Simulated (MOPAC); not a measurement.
# PM3 (COSMO dmso) run of C2H2BF (SMILES BC#CF)

Wanted: a geometry optimisation of C2H2BF. The job is set up through an ASE script.

The calculation is run with MOPAC 23.2.5.

4 further runs of the same task are left out: 1 that didn't finish, 3 set aside as unsound or not needed.

## Step 1: The system as given

C2H2BF has 6 atoms, charge 0, and is taken as a singlet. As SMILES, `BC#CF`. All atoms were displaced at random from a relaxed shape. The run starts from this shape.

Bond lengths: B1–C2 1.756 Å, C2–C3 1.214 Å, C3–F4 1.039 Å, B1–H5 1.321 Å, B1–H6 1.054 Å. Angles: B1–C2–C3 169.5°, C2–C3–F4 168.2°, C2–B1–H5 102.7°, C2–B1–H6 126.5°, H5–B1–H6 128.0°.

## Step 2: A structure relaxation at PM3 (COSMO dmso)

File mol.xyz:

```xyz
6

B     -0.753515     0.974468    -0.222038
C      0.323023    -0.367559     0.129259
C      0.937613    -1.326361     0.550340
F      1.327267    -2.259492     0.789760
H     -0.951949     0.855955    -1.522411
H     -0.922759     1.818898     0.385728
```

File job.py:

```python
from ase.calculators.mopac import MOPAC
from ase.optimize import BFGSLineSearch
from ase.io import read

atoms = read("mol.xyz")
calc = MOPAC(label="job", method="PM3", task="1SCF GRADIENTS EPS=46.8 SCFCRT=1D-5 THREADS=1 AUX(PRECISION=6)", charge=0)
atoms.calc = calc
opt = BFGSLineSearch(atoms, trajectory="opt.traj")
done = opt.run(fmax=0.01, steps=30)
print("converged:", done)
energy = atoms.get_potential_energy()
print("energy / eV: %.6f" % energy)
print("forces (eV/A):")
for sym, f in zip(atoms.get_chemical_symbols(), atoms.get_forces()):
    print(f"{sym:2s} {f[0]:10.5f} {f[1]:10.5f} {f[2]:10.5f}")
print("dipole (e A):", atoms.get_dipole_moment().round(4))
print("heat of formation (kcal/mol): %.4f" % (calc.get_final_heat_of_formation() / 0.0433641153))
print("final positions (A):")
for atom in atoms:
    print(f"{atom.symbol:2s} {atom.x:11.6f} {atom.y:11.6f} {atom.z:11.6f}")
```

The run is started by

```
$ export ASE_MOPAC_COMMAND="mopac PREFIX.mop > /dev/null 2>&1"
$ python job.py
```

The log of the run:

```text
Step[ FC]     Time          Energy          fmax
BFGSLineSearch:    0[  0] hh:mm:ss        6.813107      33.5866
BFGSLineSearch:    1[  2] hh:mm:ss        3.201036      14.1795
BFGSLineSearch:    2[  4] hh:mm:ss        2.173218       4.2055
BFGSLineSearch:    3[  6] hh:mm:ss        1.700391       2.0050
BFGSLineSearch:    4[  8] hh:mm:ss        1.557301       2.2294
BFGSLineSearch:    5[ 10] hh:mm:ss        1.542292       1.1311
BFGSLineSearch:    6[ 12] hh:mm:ss        1.527327       0.3725
BFGSLineSearch:    7[ 13] hh:mm:ss        1.524343       0.4400
BFGSLineSearch:    8[ 15] hh:mm:ss        1.517408       0.1887
BFGSLineSearch:    9[ 16] hh:mm:ss        1.514897       0.1144
BFGSLineSearch:   10[ 17] hh:mm:ss        1.514417       0.0606
BFGSLineSearch:   11[ 18] hh:mm:ss        1.514279       0.0239
BFGSLineSearch:   12[ 80] hh:mm:ss        1.514266       0.0208
BFGSLineSearch:   13[ 81] hh:mm:ss        1.514197       0.0142
BFGSLineSearch:   14[ 84] hh:mm:ss        1.514182       0.0187
BFGSLineSearch:   15[ 85] hh:mm:ss        1.514177       0.0099
converged: True
energy / eV: 1.514177
forces (eV/A):
B     0.00069    0.00078    0.00044
C    -0.00016    0.00231   -0.00035
C     0.00276   -0.00945    0.00123
F    -0.00295    0.00538   -0.00134
H    -0.00100   -0.00037    0.00049
H     0.00065    0.00134   -0.00047
dipole (e A): [ 0.1003 -0.1543  0.0589]
heat of formation (kcal/mol): 34.9178
final positions (A):
B    -0.599715    0.857546   -0.329927
C     0.150902   -0.288229    0.109759
C     0.776020   -1.247202    0.477817
F     1.447374   -2.278686    0.872701
H    -0.969867    0.940906   -1.406771
H    -0.845033    1.711575    0.387058
```

The calculator wrote job.mop:

```
PM3 1SCF GRADIENTS EPS=46.8 SCFCRT=1D-5 THREADS=1 AUX(PRECISION=6) DISP RELSCF=0.0001 
Title: ASE calculation

 B  -0.5997151024957867 1 0.8575456618211248 1 -0.3299265756424195 1
 C  0.15090189800868561 1 -0.2882292234623752 1 0.10975945518232129 1
 C  0.7760203934158115 1 -1.2472023393778562 1 0.47781715665392627 1
 F  1.4473735794930649 1 -2.2786860514482443 1 0.8727013350675439 1
 H  -0.9698674194984591 1 0.9409062521183408 1 -1.4067710135829867 1
 H  -0.8450333133168783 1 1.7115747681139686 1 0.38705761437248476 1
```

Wall time 2.3 s (1 thread of Arm Neoverse V2, shared host).

Steps, from the record of the run:

| step | energy from the first frame kept (eV) | largest force (eV/Å) |
| --- | --- | --- |
| 0 | 0.0000 | 33.5866 |
| 1 | -3.6121 | 14.1795 |
| 2 | -4.6399 | 4.2055 |
| 3 | -5.1127 | 2.0050 |
| 4 | -5.2558 | 2.2294 |
| 5 | -5.2708 | 1.1311 |
| 6 | -5.2858 | 0.3725 |
| 7 | -5.2888 | 0.4400 |
| 8 | -5.2957 | 0.1887 |
| 9 | -5.2982 | 0.1144 |
| 10 | -5.2987 | 0.0606 |
| 11 | -5.2988 | 0.0239 |
| 12 | -5.2988 | 0.0208 |
| 13 | -5.2989 | 0.0142 |
| 14 | -5.2989 | 0.0187 |
| 15 | -5.2989 | 0.0099 |

After the run. Bond lengths: B1–C2 1.439 Å, C2–C3 1.202 Å, C3–F4 1.293 Å, B1–H5 1.142 Å, B1–H6 1.142 Å. Angles: B1–C2–C3 179.9°, C2–C3–F4 179.9°, C2–B1–H5 121.0°, C2–B1–H6 121.1°, H5–B1–H6 117.9°.

## Step 3: What came out

Level: PM3 (COSMO dmso).

| quantity | value |
| --- | --- |
| total energy at the end | -29.42428 Eh |
| dipole moment | 0.93 D |
| HOMO energy | -10.85 eV |
| LUMO energy | -0.89 eV |
| HOMO–LUMO gap | 9.96 eV |
| heat of formation | 34.9 kcal/mol |

In words: At the final geometry: Bond lengths: B1–C2 1.439 Å, C2–C3 1.202 Å, C3–F4 1.293 Å, B1–H5 1.142 Å, B1–H6 1.142 Å. Angles: B1–C2–C3 179.9°, C2–C3–F4 179.9°, C2–B1–H5 121.0°, C2–B1–H6 121.1°, H5–B1–H6 117.9°. The optimisation took 15 steps and changed the energy by -5.299 eV.
